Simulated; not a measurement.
## CH5BClN, SMILES NCBCl: an atomisation energy

Run with an electronic-structure code, Python API.

`tae.py`
```python
'''Atomisation energy of CH5BClN at the given geometry.'''

from collections import Counter

import dft as az


def energy_of(molecule, charge=0, unpaired=0):
    calc = molecule.calculation().basis(gaussian='aug-cc-pVDZ').functional('hf')
    if charge:
        calc = calc.charge(charge)
    if unpaired:
        calc = calc.spin('collinear', total=unpaired)
    report = calc.run().report
    if report['published_state_doubts']:
        print('  doubts:', report['published_state_doubts'])
    return report['free_energy_ev']

GEOMETRY = '''
N    -0.72990    0.97700   -0.11140
C     0.01730   -0.00740    0.53540
B     0.56050   -1.02690   -0.55270
Cl   -0.48420   -2.02110   -1.57620
H    -0.12980    1.65240   -0.66120
H    -1.22720    1.61770    0.62100
H     0.89140    0.46520    1.09360
H    -0.57370   -0.54930    1.24900
H     1.76400   -1.15380   -0.61460
'''

mol = az.Crystal.molecule()
for line in GEOMETRY.strip().splitlines():
    symbol, *xyz = line.split()
    mol = mol.atom(symbol, [float(v) for v in xyz])

# unpaired electrons of the ground-state atoms
unpaired = {'N': 3, 'C': 2, 'B': 1, 'Cl': 1, 'H': 1}
counts = Counter(site.symbol for site in mol.cartesian_sites)
atom_energy = {s: energy_of(az.Crystal.molecule().atom(s, (0, 0, 0)), 0, unpaired[s]) for s in counts}
whole = energy_of(mol, 0, 0)
for s, e in atom_energy.items():
    print(f'{s:2s} x{counts[s]}  {e:14.5f} eV')
print(f'CH5BClN: {whole:.5f} eV')
split = sum(counts[s] * e for s, e in atom_energy.items()) - whole
print(f'atomisation energy (no zero-point term): {23.060548 * split:.1f} kcal/mol, {split / sum(counts.values()):.3f} eV an atom')
```

```console
$ python tae.py
N  x1     -1480.11392 eV
C  x1     -1025.53624 eV
B  x1      -667.51092 eV
Cl x1    -12502.89132 eV
H  x5       -13.58758 eV
CH5BClN: -15767.42603 eV
atomisation energy (no zero-point term): 540.4 kcal/mol, 2.604 eV an atom
```

540.4 kcal/mol from the electronic energies, without the zero-point term.

Total energies depend on the basis set; only differences at equal settings carry meaning. The geometry is a force-field or estimated start, not a minimum of this method, and the basis set is short of its limit. All parts are taken at fixed geometry, without zero-point energy. Hartree-Fock leaves correlation out, so bond, atomisation and ionisation energies come out well too low. For Al to Cl the sets with a tight d function, cc-pV(X+d)Z, are usual. Timing: 2.3 s on 1 thread of Arm Neoverse V1 (shared host), peak memory 0.3 GiB.
